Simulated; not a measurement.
# Au started in the widest void in zincblende BeSe, 65 atoms, charge +1

Wanted: path and barrier of the jump (PBEsol and HSE06).

Method: density functional theory, PAW datasets, plane waves.

## (1) Starting point

65 atoms (32 Be, 32 Se, 1 Au); a = 10.258 Å, b = 10.258 Å, c = 10.258 Å, α = 90.00°, β = 90.00°, γ = 90.00°. All atoms were shaken off their sites by about 0.02 Å along each axis. Defect site 1: (0.375, 0.375, 0.375).

The runs, in order: (2) PBEsol relaxation at the single k point (¼, ¼, ¼), on 1 × NVIDIA GB300 Max-Q with 8 threads of Arm Neoverse-V2; (3) HSE06 single point at the single k point (¼, ¼, ¼), on 1 × NVIDIA GB300 Max-Q with 8 threads of Arm Neoverse-V2; (4) PBEsol band at the single k point (¼, ¼, ¼), on 1 × NVIDIA GB300 Max-Q with 8 threads of Arm Neoverse-V2; (5) HSE06 single point at the single k point (¼, ¼, ¼), on 1 × NVIDIA GB300 Max-Q with 8 threads of Arm Neoverse-V2.

## (2) Relaxing the atoms with PBEsol

Contents of in.yaml:

```yaml
crystal:
  lattice:
    - [10.257643, 0.000000, 0.000000]
    - [0.000000, 10.257643, 0.000000]
    - [0.000000, 0.000000, 10.257643]
  atoms:
    - { symbol: Be, position: [0.998370, 0.999343, 0.997762] }
    - { symbol: Be, position: [0.001027, 0.004630, 0.498562] }
    - { symbol: Be, position: [0.999912, 0.496527, 0.000246] }
    - { symbol: Be, position: [0.996720, 0.499443, 0.503025] }
    - { symbol: Be, position: [0.502809, 0.001391, 0.001224] }
    - { symbol: Be, position: [0.500377, 0.000977, 0.502526] }
    - { symbol: Be, position: [0.500457, 0.499364, 0.998246] }
    - { symbol: Be, position: [0.501000, 0.500760, 0.499977] }
    - { symbol: Be, position: [0.252452, 0.247905, 0.998008] }
    - { symbol: Be, position: [0.249674, 0.249369, 0.502459] }
    - { symbol: Be, position: [0.250993, 0.753690, 0.000886] }
    - { symbol: Be, position: [0.246259, 0.750482, 0.499943] }
    - { symbol: Be, position: [0.751891, 0.251074, 0.998081] }
    - { symbol: Be, position: [0.751778, 0.247045, 0.500077] }
    - { symbol: Be, position: [0.750795, 0.752104, 0.000073] }
    - { symbol: Be, position: [0.748671, 0.748217, 0.502425] }
    - { symbol: Be, position: [0.246324, 0.004583, 0.252058] }
    - { symbol: Be, position: [0.245859, 0.999680, 0.748910] }
    - { symbol: Be, position: [0.248540, 0.501093, 0.248996] }
    - { symbol: Be, position: [0.248649, 0.499876, 0.750345] }
    - { symbol: Be, position: [0.750790, 0.997852, 0.244707] }
    - { symbol: Be, position: [0.750436, 0.001774, 0.747672] }
    - { symbol: Be, position: [0.751074, 0.497820, 0.247378] }
    - { symbol: Be, position: [0.748906, 0.499470, 0.746843] }
    - { symbol: Be, position: [0.000774, 0.250462, 0.247097] }
    - { symbol: Be, position: [0.001658, 0.253223, 0.748404] }
    - { symbol: Be, position: [0.997674, 0.753650, 0.252040] }
    - { symbol: Be, position: [0.002944, 0.753532, 0.750545] }
    - { symbol: Be, position: [0.500430, 0.248843, 0.251359] }
    - { symbol: Be, position: [0.501195, 0.246696, 0.750409] }
    - { symbol: Be, position: [0.501438, 0.749449, 0.249670] }
    - { symbol: Be, position: [0.500083, 0.749250, 0.752288] }
    - { symbol: Se, position: [0.124792, 0.127693, 0.122173] }
    - { symbol: Se, position: [0.125399, 0.129772, 0.626203] }
    - { symbol: Se, position: [0.125954, 0.627079, 0.125133] }
    - { symbol: Se, position: [0.124163, 0.626593, 0.619757] }
    - { symbol: Se, position: [0.628335, 0.125616, 0.123873] }
    - { symbol: Se, position: [0.625980, 0.124285, 0.628606] }
    - { symbol: Se, position: [0.625118, 0.621985, 0.123231] }
    - { symbol: Se, position: [0.622741, 0.624318, 0.625765] }
    - { symbol: Se, position: [0.373748, 0.376918, 0.125501] }
    - { symbol: Se, position: [0.376836, 0.372178, 0.622345] }
    - { symbol: Se, position: [0.373529, 0.876981, 0.128666] }
    - { symbol: Se, position: [0.376494, 0.875208, 0.624337] }
    - { symbol: Se, position: [0.877412, 0.380047, 0.126520] }
    - { symbol: Se, position: [0.878875, 0.376922, 0.624076] }
    - { symbol: Se, position: [0.877495, 0.876664, 0.124739] }
    - { symbol: Se, position: [0.873969, 0.871153, 0.626663] }
    - { symbol: Se, position: [0.369128, 0.124098, 0.370602] }
    - { symbol: Se, position: [0.375066, 0.127260, 0.875586] }
    - { symbol: Se, position: [0.372082, 0.624835, 0.375365] }
    - { symbol: Se, position: [0.376791, 0.624772, 0.874068] }
    - { symbol: Se, position: [0.878999, 0.124382, 0.375229] }
    - { symbol: Se, position: [0.874816, 0.122887, 0.874926] }
    - { symbol: Se, position: [0.875013, 0.623714, 0.376921] }
    - { symbol: Se, position: [0.876470, 0.623866, 0.875295] }
    - { symbol: Se, position: [0.124602, 0.377392, 0.371844] }
    - { symbol: Se, position: [0.125741, 0.372439, 0.875953] }
    - { symbol: Se, position: [0.125718, 0.874559, 0.376841] }
    - { symbol: Se, position: [0.123262, 0.873778, 0.872040] }
    - { symbol: Se, position: [0.626281, 0.376207, 0.372287] }
    - { symbol: Se, position: [0.626386, 0.376114, 0.872196] }
    - { symbol: Se, position: [0.624256, 0.872968, 0.373120] }
    - { symbol: Se, position: [0.624788, 0.874363, 0.875502] }
    - { symbol: Au, position: [0.375103, 0.378489, 0.375514] }
  symmetry: { detect: false }
kpoints:
  mp_grid: { grid: [1, 1, 1], shift: [0.25, 0.25, 0.25] }
hamiltonian:
  xc: pbesol
total_charge: 1
scf:
  occupations: { method: fermi_dirac, width: 0.01 }
relax:
  f_tol: 0.03
  max_steps: 80
  escape_saddle: false
  adjacent_minimum: "off"
output:
  forces: true
  eigenvalues: true
  populations: true
  charged_corrections: { epsilon: 7 }
```

Launch:

```bash
$ dft run in.yaml --threads 8 --pin off --max-ram 118750MiB --runs-dir r --events-out ev --progress --plain --backend cuda --devices 0,
```

From the report of the run (the log itself wasn't saved):

```
                           item             value
                    plane waves             21079
                       k points                 1
                          bands               362
                      electrons               594
SCF iterations of the last step                 6
               free energy (eV)      -189529.2516
        E at zero smearing (eV)      -189529.2516
              Fermi energy (eV)             8.444
           largest force (eV/Å)  0.007 on atom 42
             monopole term (eV)             0.284
```

Wall time 7.5 s (1 × NVIDIA GB300 Max-Q with 8 threads of Arm Neoverse-V2, shared host); peak host memory 1.9 GiB.

The walk:

```
accepted step  energy change (eV)  largest force component (eV/Å)  SCF cycles
            1               0.000                           2.454           6
            2              -1.513                           0.384           5
            3              -1.630                           0.220           5
            4              -1.654                           0.046           5
            5              -1.655                           0.006           6
```

Largest shifts, less the median shift:

```
atom  shift (Å)      dx      dy      dz
Se42      0.182  -0.002   0.053   0.174
 Be8      0.160   0.087   0.096   0.094
Se51      0.155   0.047   0.147   0.010
Se41      0.140   0.003  -0.025  -0.138
Se57      0.137  -0.132  -0.032   0.019
Se61      0.136   0.129   0.012   0.041
Se49      0.135   0.047  -0.123   0.030
Be29      0.129   0.054  -0.062  -0.099
```

Distances from the placed atom Au65:

```
atom  before (Å)  after (Å)  own shift (Å)
 Be8       2.207      2.345          0.159
Be10       2.259      2.354          0.119
Be29       2.246      2.368          0.132
Be19       2.225      2.375          0.106
Se42       2.533      2.670          0.179
Se61       2.577      2.686          0.137
Se51       2.527      2.693          0.154
Se49       2.611      2.715          0.137
```

At the single k point (¼, ¼, ¼) the filled levels end at 7.383 eV and the empty ones begin at 9.498 eV, a spacing of 2.12 eV.

## (3) HSE06 on the final geometry

Contents of in.yaml:

```yaml
crystal:
  lattice:
    - [10.257643, 0.000000, 0.000000]
    - [0.000000, 10.257643, 0.000000]
    - [0.000000, 0.000000, 10.257643]
  atoms:
    - { symbol: Be, position: [0.998893, 0.999076, 0.998326] }
    - { symbol: Be, position: [0.998609, 0.998787, 0.498996] }
    - { symbol: Be, position: [0.998798, 0.499722, 0.998289] }
    - { symbol: Be, position: [0.996247, 0.503059, 0.502311] }
    - { symbol: Be, position: [0.499541, 0.998914, 0.998232] }
    - { symbol: Be, position: [0.502869, 0.996402, 0.502314] }
    - { symbol: Be, position: [0.502891, 0.503075, 0.995701] }
    - { symbol: Be, position: [0.509641, 0.509976, 0.508886] }
    - { symbol: Be, position: [0.245826, 0.246012, 0.994522] }
    - { symbol: Be, position: [0.241457, 0.241745, 0.505613] }
    - { symbol: Be, position: [0.250022, 0.751159, 0.998129] }
    - { symbol: Be, position: [0.246727, 0.754360, 0.502954] }
    - { symbol: Be, position: [0.751084, 0.250197, 0.998077] }
    - { symbol: Be, position: [0.754223, 0.246896, 0.502960] }
    - { symbol: Be, position: [0.750398, 0.750571, 0.998950] }
    - { symbol: Be, position: [0.751965, 0.752122, 0.499238] }
    - { symbol: Be, position: [0.245434, 0.995005, 0.244881] }
    - { symbol: Be, position: [0.250100, 0.998597, 0.750735] }
    - { symbol: Be, position: [0.242734, 0.505877, 0.241863] }
    - { symbol: Be, position: [0.246348, 0.504021, 0.753826] }
    - { symbol: Be, position: [0.751112, 0.998718, 0.249523] }
    - { symbol: Be, position: [0.750233, 0.999815, 0.749676] }
    - { symbol: Be, position: [0.754314, 0.503973, 0.245832] }
    - { symbol: Be, position: [0.752011, 0.499954, 0.751467] }
    - { symbol: Be, position: [0.994933, 0.245750, 0.245015] }
    - { symbol: Be, position: [0.998437, 0.250276, 0.750726] }
    - { symbol: Be, position: [0.998634, 0.751195, 0.249512] }
    - { symbol: Be, position: [0.999601, 0.750472, 0.749731] }
    - { symbol: Be, position: [0.505859, 0.242662, 0.241458] }
    - { symbol: Be, position: [0.503763, 0.246647, 0.753811] }
    - { symbol: Be, position: [0.503691, 0.754426, 0.245965] }
    - { symbol: Be, position: [0.499780, 0.752168, 0.751464] }
    - { symbol: Se, position: [0.124042, 0.124269, 0.123377] }
    - { symbol: Se, position: [0.121559, 0.121723, 0.628485] }
    - { symbol: Se, position: [0.122031, 0.628637, 0.121528] }
    - { symbol: Se, position: [0.124826, 0.625838, 0.624963] }
    - { symbol: Se, position: [0.628645, 0.122042, 0.121379] }
    - { symbol: Se, position: [0.625584, 0.125076, 0.624929] }
    - { symbol: Se, position: [0.625681, 0.625910, 0.124127] }
    - { symbol: Se, position: [0.630659, 0.630829, 0.630125] }
    - { symbol: Se, position: [0.374201, 0.374380, 0.111857] }
    - { symbol: Se, position: [0.376840, 0.377161, 0.639098] }
    - { symbol: Se, position: [0.375270, 0.875100, 0.122848] }
    - { symbol: Se, position: [0.375427, 0.875736, 0.626514] }
    - { symbol: Se, position: [0.874972, 0.375442, 0.122861] }
    - { symbol: Se, position: [0.875596, 0.375608, 0.626516] }
    - { symbol: Se, position: [0.875178, 0.875277, 0.124465] }
    - { symbol: Se, position: [0.875630, 0.875824, 0.625287] }
    - { symbol: Se, position: [0.373898, 0.111915, 0.373356] }
    - { symbol: Se, position: [0.375294, 0.123626, 0.874498] }
    - { symbol: Se, position: [0.376907, 0.639010, 0.376105] }
    - { symbol: Se, position: [0.375398, 0.627273, 0.875106] }
    - { symbol: Se, position: [0.874969, 0.123615, 0.374741] }
    - { symbol: Se, position: [0.875020, 0.125135, 0.874594] }
    - { symbol: Se, position: [0.875584, 0.627247, 0.374870] }
    - { symbol: Se, position: [0.875776, 0.625967, 0.875158] }
    - { symbol: Se, position: [0.111979, 0.374167, 0.373465] }
    - { symbol: Se, position: [0.123430, 0.375474, 0.874506] }
    - { symbol: Se, position: [0.123413, 0.875112, 0.374742] }
    - { symbol: Se, position: [0.124983, 0.875173, 0.874648] }
    - { symbol: Se, position: [0.639087, 0.377204, 0.376072] }
    - { symbol: Se, position: [0.627102, 0.375581, 0.875116] }
    - { symbol: Se, position: [0.627072, 0.875728, 0.374886] }
    - { symbol: Se, position: [0.625807, 0.875928, 0.875124] }
    - { symbol: Au, position: [0.377268, 0.376472, 0.378793] }
  symmetry: { detect: false }
kpoints:
  mp_grid: { grid: [1, 1, 1], shift: [0.25, 0.25, 0.25] }
hamiltonian:
  xc: hse06
total_charge: 1
scf:
  occupations: { method: fermi_dirac, width: 0.01 }
output:
  forces: true
  eigenvalues: true
  populations: true
  charged_corrections: { epsilon: 7 }
  eigenstates: { kpoints: [[0.25, 0.25, 0.25]], e_range: [-6.0, 6.0], localisation: true }
```

Launch:

```bash
$ dft run in.yaml --threads 8 --pin off --max-ram 118750MiB --runs-dir r --events-out ev --progress --plain --backend cuda --devices 0,
```

From the report of the run (the log itself wasn't saved):

```
                   item            value
            plane waves            21079
               k points                1
                  bands              362
              electrons              594
         SCF iterations               20
   outer exchange loops                2
       free energy (eV)     -191244.1806
E at zero smearing (eV)     -191244.1806
      Fermi energy (eV)            8.434
   largest force (eV/Å)  0.116 on atom 8
     monopole term (eV)            0.284
```

Run time: 28 s. Hardware: 1 × NVIDIA GB300 Max-Q with 8 threads of Arm Neoverse-V2, shared host; peak host memory 3.8 GiB.

At the single k point (¼, ¼, ¼) the filled levels end at 6.874 eV and the empty ones begin at 9.988 eV, a spacing of 3.11 eV.

The states next to the gap (eigenstates.tsv), from the top filled level:

```
level (eV)  spin  filling  atoms sharing it  main element  its share  largest atom
     -0.30  both     2.00              45.0            Se       0.71             –
     -0.29  both     2.00              44.6            Se       0.71             –
      0.00  both     2.00              19.4            Se       0.62   Au65 (0.15)
      0.00  both     2.00              19.3            Se       0.62   Au65 (0.15)
      3.11  both     0.00              17.0            Se       0.41   Au65 (0.20)
```

On these atoms HSE06 leaves forces up to 0.12 eV/Å (on Be8), as they were relaxed at another level of theory (and may have been on other k points).

## (4) Nudged elastic band for the jump

Edit in.yaml of step 3 so:

```diff
@@ -75,3 +75,3 @@
 hamiltonian:
-  xc: hse06
+  xc: pbesol
 total_charge: 1
@@ -79,7 +79,72 @@
   occupations: { method: fermi_dirac, width: 0.01 }
-output:
-  forces: true
-  eigenvalues: true
-  populations: true
-  charged_corrections: { epsilon: 7 }
-  eigenstates: { kpoints: [[0.25, 0.25, 0.25]], e_range: [-6.0, 6.0], localisation: true }
+neb:
+  images: 5
+  f_tol: 0.06
+  max_iterations: 90
+  relax_end_points: true
+  final_atoms:
+    - { symbol: Be, position: [0.998893, 0.999076, 0.998326] }
+    - { symbol: Be, position: [0.998609, 0.998787, 0.498996] }
+    - { symbol: Be, position: [0.998798, 0.499722, 0.998289] }
+    - { symbol: Be, position: [0.996247, 0.503059, 0.502311] }
+    - { symbol: Be, position: [0.499541, 0.998914, 0.998232] }
+    - { symbol: Be, position: [0.502869, 0.996402, 0.502314] }
+    - { symbol: Be, position: [0.502891, 0.503075, 0.995701] }
+    - { symbol: Be, position: [0.509641, 0.509976, 0.508886] }
+    - { symbol: Be, position: [0.245826, 0.246012, 0.994522] }
+    - { symbol: Be, position: [0.241457, 0.241745, 0.505613] }
+    - { symbol: Be, position: [0.250022, 0.751159, 0.998129] }
+    - { symbol: Be, position: [0.246727, 0.754360, 0.502954] }
+    - { symbol: Be, position: [0.751084, 0.250197, 0.998077] }
+    - { symbol: Be, position: [0.754223, 0.246896, 0.502960] }
+    - { symbol: Be, position: [0.750398, 0.750571, 0.998950] }
+    - { symbol: Be, position: [0.751965, 0.752122, 0.499238] }
+    - { symbol: Be, position: [0.245434, 0.995005, 0.244881] }
+    - { symbol: Be, position: [0.250100, 0.998597, 0.750735] }
+    - { symbol: Be, position: [0.242734, 0.505877, 0.241863] }
+    - { symbol: Be, position: [0.246348, 0.504021, 0.753826] }
+    - { symbol: Be, position: [0.751112, 0.998718, 0.249523] }
+    - { symbol: Be, position: [0.750233, 0.999815, 0.749676] }
+    - { symbol: Be, position: [0.754314, 0.503973, 0.245832] }
+    - { symbol: Be, position: [0.752011, 0.499954, 0.751467] }
+    - { symbol: Be, position: [0.994933, 0.245750, 0.245015] }
+    - { symbol: Be, position: [0.998437, 0.250276, 0.750726] }
+    - { symbol: Be, position: [0.998634, 0.751195, 0.249512] }
+    - { symbol: Be, position: [0.999601, 0.750472, 0.749731] }
+    - { symbol: Be, position: [0.505859, 0.242662, 0.241458] }
+    - { symbol: Be, position: [0.503763, 0.246647, 0.753811] }
+    - { symbol: Be, position: [0.503691, 0.754426, 0.245965] }
+    - { symbol: Be, position: [0.499780, 0.752168, 0.751464] }
+    - { symbol: Se, position: [0.124042, 0.124269, 0.123377] }
+    - { symbol: Se, position: [0.121559, 0.121723, 0.628485] }
+    - { symbol: Se, position: [0.122031, 0.628637, 0.121528] }
+    - { symbol: Se, position: [0.124826, 0.625838, 0.624963] }
+    - { symbol: Se, position: [0.628645, 0.122042, 0.121379] }
+    - { symbol: Se, position: [0.625584, 0.125076, 0.624929] }
+    - { symbol: Se, position: [0.625681, 0.625910, 0.124127] }
+    - { symbol: Se, position: [0.630659, 0.630829, 0.630125] }
+    - { symbol: Se, position: [0.374201, 0.374380, 0.111857] }
+    - { symbol: Se, position: [0.376840, 0.377161, 0.639098] }
+    - { symbol: Se, position: [0.375270, 0.875100, 0.122848] }
+    - { symbol: Se, position: [0.375427, 0.875736, 0.626514] }
+    - { symbol: Se, position: [0.874972, 0.375442, 0.122861] }
+    - { symbol: Se, position: [0.875596, 0.375608, 0.626516] }
+    - { symbol: Se, position: [0.875178, 0.875277, 0.124465] }
+    - { symbol: Se, position: [0.875630, 0.875824, 0.625287] }
+    - { symbol: Se, position: [0.373898, 0.111915, 0.373356] }
+    - { symbol: Se, position: [0.375294, 0.123626, 0.874498] }
+    - { symbol: Se, position: [0.376907, 0.639010, 0.376105] }
+    - { symbol: Se, position: [0.375398, 0.627273, 0.875106] }
+    - { symbol: Se, position: [0.874969, 0.123615, 0.374741] }
+    - { symbol: Se, position: [0.875020, 0.125135, 0.874594] }
+    - { symbol: Se, position: [0.875584, 0.627247, 0.374870] }
+    - { symbol: Se, position: [0.875776, 0.625967, 0.875158] }
+    - { symbol: Se, position: [0.111979, 0.374167, 0.373465] }
+    - { symbol: Se, position: [0.123430, 0.375474, 0.874506] }
+    - { symbol: Se, position: [0.123413, 0.875112, 0.374742] }
+    - { symbol: Se, position: [0.124983, 0.875173, 0.874648] }
+    - { symbol: Se, position: [0.639087, 0.377204, 0.376072] }
+    - { symbol: Se, position: [0.627102, 0.375581, 0.875116] }
+    - { symbol: Se, position: [0.627072, 0.875728, 0.374886] }
+    - { symbol: Se, position: [0.625807, 0.875928, 0.875124] }
+    - { symbol: Au, position: [0.252268, 0.251472, 0.253793] }
```

Launch:

```bash
$ dft run in.yaml --threads 8 --pin off --max-ram 118750MiB --runs-dir r --events-out ev --progress --plain --backend cuda --devices 0,
```

The log of this run was not kept. Its report gave:

```
                           item             value
                    plane waves             21079
                       k points                 1
                          bands               362
                      electrons               594
SCF iterations of the last step                 7
               free energy (eV)      -189529.1013
        E at zero smearing (eV)      -189529.1013
              Fermi energy (eV)             8.717
           largest force (eV/Å)  0.039 on atom 10
```

Run time: 60 s. Hardware: 1 × NVIDIA GB300 Max-Q with 8 threads of Arm Neoverse-V2, shared host; peak host memory 2.6 GiB.

The converged band, image by image:

```
image  path (Å)  energy (eV)  Au65: x      y  z (Å)
    0      0.00        0.000    3.870  3.862  3.885
    1      0.82        0.078    3.439  3.482  3.610
    2      1.63        0.115    2.985  3.078  3.652
    3      2.45        0.150    2.528  2.536  3.730
    4      3.24        0.106    2.062  2.162  3.576
    5      4.02       -0.005    1.806  1.752  3.440
    6      4.81       -0.114    2.111  1.567  3.166
```

At the highest image the nearest atoms to Au65 are Be10 at 2.09 Å, Se57 at 2.34 Å, Se49 at 2.34 Å, Be25 at 2.92 Å, Be17 at 2.92 Å.

The barrier read from these images is 0.15 eV, at the single k point (¼, ¼, ¼) in a cell of 65 atoms.

(Part 1 of 2 ends here.)
